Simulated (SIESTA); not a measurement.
## ZrB under changes of volume

One of the cells (11.060 Å³/atom); the others are scaled copies at fixed shape and fractional positions:

```
Zr B
1.0
     0.00000    2.22801    2.22801
     2.22801    0.00000    2.22801
     2.22801    2.22801    0.00000
Zr B
1 1
Direct
  0.00000 0.00000 0.00000
  0.50000 0.50000 0.50000
```

```yaml
Program: SIESTA 5.4.2
Functional: PBE
Potentials_or_basis: PseudoDojo 0.4 standard (PBE files, fully relativistic)
Basis: SZ (energy shift 0.002 Ry)
Grid_cutoff: 800 Ry
Energy_shift: 0.002 Ry
k_mesh: 8 × 8 × 8
Occupations: fermi-dirac, width 0.05 eV
Spin: non-collinear spin, ferromagnetic start, spin-orbit coupling
Starting_moments: "[[0.0, 0.0, 0.5], [0.0, 0.0, 0.0]] μB"
```

| volume (Å³/atom) | energy over the lowest point (meV/atom) | pressure (GPa) |
| --- | --- | --- |
| 10.396 | 767.82 | 122.7 |
| 10.618 | ? | ? |
| 10.839 | 458.52 | 101.6 |
| 11.060 | 324.77 | 91.8 |
| 11.281 | 204.41 | 82.5 |
| 11.502 | 96.53 | 73.9 |
| 11.724 | 0.00 | 66.0 |

Task: What does the run at 10.618 Å³/atom give?

Result: Energy over the lowest point 605.97 meV/atom; pressure 111.7 GPa.

Worked out: A Birch-Murnaghan fit of order 3 (a polynomial in V^(-2/3)) to the other rows has no minimum within the range. It gives 605.64 meV/atom at 10.618 Å³/atom, against the run's 605.97, and -dE/dV = 111.8 GPa, against 111.7.

Energies are extrapolated to zero smearing.

Caveats: the basis has no polarisation orbitals; the basis of atomic orbitals isn't converged, which shifts pressures, moduli and gaps.

Timing: 7 timed runs behind this (PBE single point with spin-orbit coupling; inputs of 2 atoms) needed 85 s to 1.7 min of wall time each (median 93 s), on one thread of Arm Neoverse V2. Launch command of the longest: `siesta ZrB.fdf > ZrB.out 2>&1`. The hosts were shared, so the times are rough.
